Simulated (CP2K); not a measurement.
# CH2BFTe (SMILES FB1C[Te]1): GFN1-xTB

What is the energy difference between two shapes of CH2BFTe at GFN1-xTB? 

The results are computed with CP2K 2026.2.

2 further runs of the same task are left out: 2 set aside as unsound or not needed.

### 1 The structure to begin with

CH2BFTe: 6 atoms, total charge 0, spin state singlet. SMILES: `FB1C[Te]1`. Geometry: a GFN2-xTB relaxation, a rough one for these elements and not checked as a minimum.

Bond lengths: F1–B2 1.309 Å, B2–C3 1.514 Å, B2–Te4 2.097 Å, C3–Te4 2.237 Å, C3–H5 1.078 Å, C3–H6 1.078 Å. Angles: F1–B2–C3 143.3°, F1–B2–Te4 142.1°, C3–B2–Te4 74.6°, B2–C3–Te4 64.7°, B2–Te4–C3 40.7°, B2–C3–H5 121.8°, B2–C3–H6 121.8°, Te4–C3–H5 113.4°, Te4–C3–H6 113.4°, H5–C3–H6 111.9°.

### 2 A single-point energy at GFN1-xTB

File mol.inp:

```
&GLOBAL
  PROJECT mol
  RUN_TYPE ENERGY
  PRINT_LEVEL MEDIUM
&END GLOBAL
&FORCE_EVAL
  METHOD Quickstep
  &DFT
    # Quickstep
    &QS
      METHOD XTB
      EPS_DEFAULT 1.0E-10
      &XTB
        GFN_TYPE 1
        CHECK_ATOMIC_CHARGES F
      &END XTB
    &END QS
    # cluster boundary conditions
    &POISSON
      PERIODIC NONE
      POISSON_SOLVER ANALYTIC
    &END POISSON
    &SCF
      SCF_GUESS ATOMIC
      EPS_SCF 1.0E-06
      MAX_SCF 80
      ADDED_MOS 2
      &DIAGONALIZATION
        ALGORITHM STANDARD
      &END DIAGONALIZATION
      &MIXING
        METHOD DIRECT_P_MIXING
        ALPHA 0.4
      &END MIXING
      &SMEAR ON
        METHOD FERMI_DIRAC
        ELECTRONIC_TEMPERATURE [K] 300
      &END SMEAR
    &END SCF
    # extra output
    &PRINT
      &MOMENTS
        PERIODIC F
        REFERENCE COM
        MAX_MOMENT 1
      &END MOMENTS
      &MO ON
        ENERGIES T
        OCCUPATION_NUMBERS T
        NDIGITS 6
        &EACH
          QS_SCF 0
        &END EACH
        ADD_LAST NUMERIC
      &END MO
      &HIRSHFELD OFF
      &END HIRSHFELD
    &END PRINT
  &END DFT
  &SUBSYS
    # box in angstrom
    &CELL
      ABC 18.8 19.2 18
      PERIODIC NONE
    &END CELL
    &COORD
      F      9.429170     7.993935     9.393180
      B      9.295770     9.245095     9.032220
      C      9.962100    10.602875     9.093560
      Te     8.004650    10.545225     8.012950
      H     10.795350    10.856105     8.457880
      H      9.940880    11.206065     9.987050
    &END COORD
  &END SUBSYS
&END FORCE_EVAL
```

On the command line:

```console
$ OMP_NUM_THREADS=1 cp2k.psmp -i mol.inp > mol.out 2>&1
```

Log, cut to the lines that bear on the results:

```text
CP2K| version string:                                       CP2K version 2026.2
[...]
 GLOBAL| Method name                                                        CP2K
[...]
 GLOBAL| Run type                                                         ENERGY
[...]
                             - Atoms:                                          6
[...]
                             - Spherical basis functions:                     25
[...]
 Number of electrons:                                                         22
[...]
     1 P_Mix/Diag. 0.40E+00    0.0     0.64762109       -13.4773033964 -1.35E+01
[...]
    14 DIIS/Diag.  0.74E-06    0.0     0.00000063       -13.5261172442 -1.99E-10
  *** SCF run converged in    14 steps ***
[...]
  Fermi energy:                                                -0.28009074467394
[...]
 TB_DIPOLE| Moment [Debye]         -0.19139208       0.95291068      -0.32501630
 TB_DIPOLE| Derivative [a.u.]       0.00000000       0.00000000       0.00000000
[...]
 ENERGY| Total FORCE_EVAL ( QS ) energy [hartree]            -13.526117244203078
[...]
```

It took 1.1 s on 1 thread of Intel Xeon 6975P-C (Granite Rapids), shared host; peak memory 0.19 GiB.

### 3 The distorted shape

File calc.inp:

```
&GLOBAL
  PROJECT_NAME calc
  RUN_TYPE ENERGY
  PRINT_LEVEL MEDIUM
&END GLOBAL

&FORCE_EVAL
  METHOD Quickstep
  &DFT
    &QS
      METHOD XTB
      EPS_DEFAULT 1.0E-10
      &XTB
        GFN_TYPE 1
        CHECK_ATOMIC_CHARGES F
      &END XTB
    &END QS
    &POISSON
      PERIODIC NONE
      POISSON_SOLVER ANALYTIC
    &END POISSON
    &SCF
      SCF_GUESS ATOMIC
      EPS_SCF 1.0E-06
      MAX_SCF 80
      ADDED_MOS 2
      &DIAGONALIZATION
        ALGORITHM STANDARD
      &END DIAGONALIZATION
      &MIXING
        METHOD DIRECT_P_MIXING
        ALPHA 0.4
      &END MIXING
      &SMEAR ON
        METHOD FERMI_DIRAC
        ELECTRONIC_TEMPERATURE [K] 300
      &END SMEAR
    &END SCF
    &PRINT
      &MOMENTS
        PERIODIC F
        REFERENCE COM
        MAX_MOMENT 1
      &END MOMENTS
      &MO ON
        ENERGIES T
        OCCUPATION_NUMBERS T
        NDIGITS 6
        &EACH
          QS_SCF 0
        &END EACH
        ADD_LAST NUMERIC
      &END MO
      &HIRSHFELD OFF
      &END HIRSHFELD
    &END PRINT
  &END DFT
  &SUBSYS
    &CELL
      ABC 18.7 19.2 18
      PERIODIC NONE
    &END CELL
    &COORD
      F      9.398474     8.014284     9.356262
      B      9.291200     9.247988     9.006306
      C      9.950550    10.532758     9.075382
      Te     7.995473    10.565514     8.002918
      H     10.704526    10.834916     8.441052
      H      9.860310    11.185716     9.997082
    &END COORD
  &END SUBSYS
&END FORCE_EVAL
```

On the command line:

```console
$ OMP_NUM_THREADS=1 cp2k.psmp -i calc.inp -o calc.out
```

Log, cut to the lines that bear on the results:

```text
CP2K| version string:                                       CP2K version 2026.2
[...]
 GLOBAL| Method name                                                        CP2K
[...]
 GLOBAL| Run type                                                         ENERGY
[...]
                             - Atoms:                                          6
[...]
                             - Spherical basis functions:                     25
[...]
 Number of electrons:                                                         22
[...]
     1 P_Mix/Diag. 0.40E+00    0.0     0.73598903       -13.4681729014 -1.35E+01
[...]
    14 DIIS/Diag.  0.11E-06    0.0     0.00000007       -13.5182445726 -2.44E-12
  *** SCF run converged in    14 steps ***
[...]
  Fermi energy:                                                -0.27399078159192
[...]
 TB_DIPOLE| Moment [Debye]         -0.02318277       0.86369004      -0.23980791
 TB_DIPOLE| Derivative [a.u.]       0.00000000       0.00000000       0.00000000
[...]
 ENERGY| Total FORCE_EVAL ( QS ) energy [hartree]            -13.518244572570573
[...]
```

Wall time 1.1 s (1 thread of Intel Xeon 6975P-C (Granite Rapids), shared host); peak memory 0.19 GiB.

### 4 Outcome

At GFN1-xTB:

```
                                                  quantity         value
                                 first shape: total energy  -13.52612 Eh
    first shape: dipole moment (from atomic charges alone)        1.02 D
                                  first shape: HOMO energy     -10.25 eV
                                  first shape: LUMO energy      -6.73 eV
                                first shape: HOMO–LUMO gap       3.52 eV
                            first shape: dispersion energy  -4.43 kJ/mol
                             distorted shape: total energy  -13.51824 Eh
distorted shape: dipole moment (from atomic charges alone)        0.90 D
                              distorted shape: HOMO energy     -10.09 eV
                              distorted shape: LUMO energy      -6.56 eV
                            distorted shape: HOMO–LUMO gap       3.53 eV
                        distorted shape: dispersion energy  -4.44 kJ/mol
                    energy change with the atoms displaced      0.214 eV
```

In words: With the atoms displaced the energy rises by 0.21 eV (20.7 kJ/mol). The first shape isn't relaxed at this level, so the change isn't measured from a minimum. The dipole (first shape) comes from point charges on the atoms alone, without atomic dipoles, so it is partial. The dipole (distorted shape) comes from point charges on the atoms alone, without atomic dipoles, so it is partial.
